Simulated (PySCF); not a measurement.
# C₄H₆N₂O: excited-state relaxation

Aim: compute the excited-state relaxation of C₄H₆N₂O (`OCn1ccnc1`).

Programs: PySCF 2.14.0, with routines of our own; each step states its level. All values are computed. Atoms count from 0.

### Step 1. The starting structure

13 atoms, charge 0, multiplicity 1; geometry from: GFN2-xTB.

### Step 2. Optimising the geometry at B3LYP/def2-SVP

The job: settings as JSON, then the geometry in Å.

```
{"job": {"xc": "B3LYP", "basis": "def2-SVP", "grid": 1, "kind": "geom"}, "charge": 0, "multiplicity": 1}
O     -2.226200    -0.052218     0.653696
C     -1.427957    -0.304860    -0.462345
N     -0.034668    -0.054808    -0.214431
C      0.831535    -0.861802     0.476222
C      2.015109    -0.188694     0.526076
N      1.898399     1.007632    -0.110610
C      0.670764     1.062458    -0.534664
H     -2.135701     0.870142     0.922651
H     -1.574879    -1.364057    -0.696564
H     -1.734800     0.307139    -1.324924
H      0.527842    -1.813688     0.858317
H      2.941611    -0.484878     0.974382
H      0.244555     1.878120    -1.085535
```

The run is started by

```sh
$ OMP_NUM_THREADS=1 python excited_run.py task.json out
```

The driver reads the jobs from task.json and runs them one after another.

The program printed:

```text
step   0  E = -340.49220385  max force = 0.012407
step   1  E = -340.49451625  max force = 0.003000
step   2  E = -340.49454315  max force = 0.001285
step   3  E = -340.49454542  max force = 0.001912
step   4  E = -340.49455912  max force = 0.000539
step   5  E = -340.49456390  max force = 0.000766
step   6  E = -340.49456916  max force = 0.000480
step   7  E = -340.49457378  max force = 0.000213
optimisation converged
```

Wall time 40 s (1 thread of Arm Neoverse V1, shared host); peak memory 0.53 GiB.

Along the way:

| step | energy from step 0 (eV) | largest force component (eV/Å) |
| --- | --- | --- |
| 0 | 0.0000 | 0.6380 |
| 1 | -0.0629 | 0.1543 |
| 2 | -0.0637 | 0.0661 |
| 3 | -0.0637 | 0.0983 |
| 4 | -0.0641 | 0.0277 |
| 5 | -0.0642 | 0.0394 |
| 6 | -0.0644 | 0.0247 |
| 7 | -0.0645 | 0.0110 |

Close pairs (by a distance rule), those that changed most:

```csv
bond,before (Å),after (Å),change (Å)
C6–H12,1.073,1.092,+0.019
C4–H11,1.071,1.090,+0.019
C3–H10,1.070,1.087,+0.018
C4–N5,1.360,1.375,+0.015
N2–C6,1.360,1.374,+0.014
C1–N2,1.437,1.451,+0.014
C3–C4,1.363,1.376,+0.014
N2–C3,1.371,1.382,+0.011
```

The end geometry stands in the next job.

```
                         at the end point                value
  point group (found at 0.08 Å tolerance)                   C1
rotational constants (GHz, main isotopes)  7.220, 1.963, 1.696
                        dipole moment (D)                 2.67
```

### Step 3. Excited-state relaxation: TDDFT B3LYP/def2-SVP

The job: settings as JSON, then the geometry in Å.

```
{"job": {"kind": "xopt", "state": "S1", "method": "TDDFT", "freq": false, "xc": "B3LYP", "basis": "def2-SVP", "grid": 1}, "charge": 0, "multiplicity": 1}
O     -1.891151    -0.389103     0.954454
C     -1.110879    -0.473365    -0.199291
N      0.302985    -0.247076     0.037686
C      1.161412    -1.056346     0.757275
C      2.364147    -0.387747     0.781283
N      2.267787     0.804276     0.103265
C      1.030189     0.861176    -0.323506
H     -1.825374     0.508244     1.310788
H     -1.251717    -1.491845    -0.591317
H     -1.417804     0.244415    -0.982943
H      0.836841    -2.002196     1.184012
H      3.295127    -0.706374     1.249602
H      0.589377     1.667548    -0.912724
```

Level: TDDFT B3LYP/def2-SVP excited-state geometry optimisation, gas phase.

The program printed:

```text
final grid: 50976 points
cycle   1  E = -340.3785056112  dE =  1.201e+00  |g| = 7.483e-01  |ddm| = 3.924e+00
cycle   2  E = -340.1505724468  dE =  2.279e-01  |g| = 1.293e+00  |ddm| = 1.869e+00
cycle   3  E = -340.4876403912  dE = -3.371e-01  |g| = 1.742e-01  |ddm| = 1.277e+00
cycle   4  E = -340.4931155511  dE = -5.475e-03  |g| = 8.044e-02  |ddm| = 2.048e-01
cycle   5  E = -340.4944943483  dE = -1.379e-03  |g| = 1.752e-02  |ddm| = 8.292e-02
cycle   6  E = -340.4945643671  dE = -7.002e-05  |g| = 6.149e-03  |ddm| = 2.355e-02
cycle   7  E = -340.4945729323  dE = -8.565e-06  |g| = 1.806e-03  |ddm| = 7.040e-03
cycle   8  E = -340.4945737624  dE = -8.302e-07  |g| = 2.394e-04  |ddm| = 1.923e-03
cycle   9  E = -340.4945737734  dE = -1.096e-08  |g| = 1.319e-04  |ddm| = 3.574e-04
cycle  10  E = -340.4945737772  dE = -3.823e-09  |g| = 2.599e-05  |ddm| = 1.267e-04
cycle  11  E = -340.4945737773  dE = -9.345e-11  |g| = 1.822e-05  |ddm| = 4.001e-05
converged SCF energy = -340.4945737773

vertical S1 at the ground-state geometry: 6.2118 eV
step    E(state)/Eh    max force   excitation/eV  root
  0    -340.26428741   0.086326     6.2183      1
  1    -340.28933175   0.016421     4.7716      1
  2    -340.29086642   0.010119     4.9267      1
  3    -340.29133257   0.010127     4.7134      1
  4    -340.29202698   0.005286     4.7075      1
  5    -340.29343761   0.011236     4.6316      1
  6    -340.23924417   0.069385     2.4018      1
  7    -340.29034354   0.026789     3.7533      1
  8    -340.29522068   0.015103     4.3396      1
  9    -340.29649520   0.012255     4.2786      1
 10    -340.29743847   0.008057     4.1797      1
 11    -340.29560893   0.029308     3.2296      1
 12    -340.29931048   0.006073     3.8559      1
 13    -340.29952198   0.003567     3.8258      1
 14    -340.29969113   0.003586     3.7139      1
 15    -340.29975796   0.001274     3.7553      1
 16    -340.29977354   0.000866     3.7633      1
 17    -340.29979650   0.000816     3.7722      1
 18    -340.29981450   0.001450     3.7789      1
 19    -340.29984646   0.002307     3.7761      1
 20    -340.29987026   0.001730     3.7680      1
 21    -340.29989513   0.000553     3.7431      1
 22    -340.29989901   0.000499     3.7369      1
 23    -340.29990765   0.000431     3.7290      1
optimisation converged
vertical emission 3.7290 eV, adiabatic 5.2971 eV, Stokes shift 2.4828 eV, reorganisation 0.9146 (excited) and 1.5682 eV (ground)
```

Run time: 4.6 min. Hardware: 1 thread of Arm Neoverse V1, shared host; peak memory 0.71 GiB.

From this job:

```
                 quantity    value
  vertical absorption, S1  6.21 eV
     adiabatic energy, S1  5.30 eV
    vertical emission, S1  3.73 eV
         Stokes shift, S1  2.48 eV
geometry moved (RMSD), S1  0.333 Å
```

Bonds of the start that changed most:

```csv
bond,start (Å),end (Å)
C6–N2,1.374,1.436
N5–C6,1.310,1.364
C4–N5,1.375,1.333
N2–C3,1.382,1.423
C6–H12,1.092,1.121
C1–N2,1.451,1.436
```

### Step 4. Excited-state relaxation: UKS B3LYP/def2-SVP

Settings changed since step 3:

```diff
@@ -1,2 +1,2 @@
-{"job": {"kind": "xopt", "state": "S1", "method": "TDDFT", "freq": false, "xc": "B3LYP", "basis": "def2-SVP", "grid": 1}, "charge": 0, "multiplicity": 1}
+{"job": {"kind": "xopt", "state": "T1", "method": "UKS", "freq": false, "xc": "B3LYP", "basis": "def2-SVP", "grid": 1}, "charge": 0, "multiplicity": 1}
 O     -1.891151    -0.389103     0.954454
```

With the program's defaults for keys left out, this is: UKS B3LYP/def2-SVP excited-state geometry optimisation, gas phase.

The program printed:

```text
final grid: 50976 points
cycle   1  E = -340.3785056112  dE =  1.201e+00  |g| = 7.483e-01  |ddm| = 3.924e+00
cycle   2  E = -340.1505724468  dE =  2.279e-01  |g| = 1.293e+00  |ddm| = 1.869e+00
cycle   3  E = -340.4876403912  dE = -3.371e-01  |g| = 1.742e-01  |ddm| = 1.277e+00
cycle   4  E = -340.4931155511  dE = -5.475e-03  |g| = 8.044e-02  |ddm| = 2.048e-01
cycle   5  E = -340.4944943483  dE = -1.379e-03  |g| = 1.752e-02  |ddm| = 8.292e-02
cycle   6  E = -340.4945643671  dE = -7.002e-05  |g| = 6.149e-03  |ddm| = 2.355e-02
cycle   7  E = -340.4945729323  dE = -8.565e-06  |g| = 1.806e-03  |ddm| = 7.040e-03
cycle   8  E = -340.4945737624  dE = -8.302e-07  |g| = 2.394e-04  |ddm| = 1.923e-03
cycle   9  E = -340.4945737734  dE = -1.096e-08  |g| = 1.319e-04  |ddm| = 3.574e-04
cycle  10  E = -340.4945737772  dE = -3.823e-09  |g| = 2.599e-05  |ddm| = 1.267e-04
cycle  11  E = -340.4945737773  dE = -9.345e-11  |g| = 1.822e-05  |ddm| = 4.001e-05
converged SCF energy = -340.4945737773

vertical T1 at the ground-state geometry: 4.4845 eV
step    E(state)/Eh    max force   <S^2>
  0    -340.32499027   0.110183    2.0219
  1    -340.35167606   0.026564    2.0139
  2    -340.35358901   0.009406    2.0156
  3    -340.35365718   0.009931    2.0157
  4    -340.35418285   0.003686    2.0143
  5    -340.35425942   0.002953    2.0137
  6    -340.35440935   0.001641    2.0122
  7    -340.35453747   0.002548    2.0107
  8    -340.35462772   0.003492    2.0100
  9    -340.35482716   0.005934    2.0097
 10    -340.35479587   0.011834    2.0105
 11    -340.35595321   0.009894    2.0123
 12    -340.35771810   0.006979    2.0170
 13    -340.35887503   0.007975    2.0219
 14    -340.35901836   0.007444    2.0205
 15    -340.35939814   0.005816    2.0209
 16    -340.35968118   0.002865    2.0221
 17    -340.35980411   0.001715    2.0224
 18    -340.35991587   0.002730    2.0231
 19    -340.35996043   0.001722    2.0233
 20    -340.35998393   0.000738    2.0236
 21    -340.35999155   0.000570    2.0236
 22    -340.35999423   0.000477    2.0236
 23    -340.35999514   0.000124    2.0236
optimisation converged
vertical emission 2.1834 eV, adiabatic 3.6621 eV, Stokes shift 2.3010 eV, reorganisation 0.8224 (excited) and 1.4786 eV (ground)
```

It took 3.6 min on 1 thread of Arm Neoverse V1, shared host; peak memory 0.64 GiB.

Key values:

```csv
quantity,value
"vertical gap at the ground-state geometry, T1",4.48 eV
"adiabatic energy, T1",3.66 eV
"vertical gap at the relaxed geometry, T1",2.18 eV
"difference of the two gaps, T1",2.30 eV
"geometry moved (RMSD), T1",0.253 Å
```

Bonds of the start that changed most:

```csv
bond,start (Å),end (Å)
C3–C4,1.376,1.523
C4–N5,1.375,1.318
C6–N2,1.374,1.424
N2–C3,1.382,1.428
N5–C6,1.310,1.343
C3–H10,1.087,1.105
```

### Step 5. Outcome

```
                                                                  quantity                 value
                                                               point group                    C1
                                      rotational constants (main isotopes)  7.22, 1.96, 1.70 GHz
                    vertical absorption, S1 (step 3, TDDFT B3LYP/def2-SVP)               6.21 eV
                       adiabatic energy, S1 (step 3, TDDFT B3LYP/def2-SVP)               5.30 eV
                      vertical emission, S1 (step 3, TDDFT B3LYP/def2-SVP)               3.73 eV
                           Stokes shift, S1 (step 3, TDDFT B3LYP/def2-SVP)               2.48 eV
vertical gap at the ground-state geometry, T1 (step 4, UKS B3LYP/def2-SVP)               4.48 eV
                         adiabatic energy, T1 (step 4, UKS B3LYP/def2-SVP)               3.66 eV
     vertical gap at the relaxed geometry, T1 (step 4, UKS B3LYP/def2-SVP)               2.18 eV
               difference of the two gaps, T1 (step 4, UKS B3LYP/def2-SVP)               2.30 eV
```

The optimisation took 7 steps and gained 0.064 eV; among the close pairs (by a distance rule), C6–H12 changed most, from 1.073 to 1.092 Å. In steps 3, 4 the harmonic model is doubtful. Where no frequencies were run, the relaxed excited state may be a saddle. In step 3 (excited-state relaxation), among the bonds C6–N2 changes most, from 1.374 to 1.436 Å. The atoms move far more than that, so angles or torsions carry the main change. In step 4 (excited-state relaxation), among the bonds C3–C4 changes most, from 1.376 to 1.523 Å. ΔSCF (UKS) and response values aren't on one footing and may follow different states, so their differences aren't method errors alone, and singlets and triplets from the two don't rank.
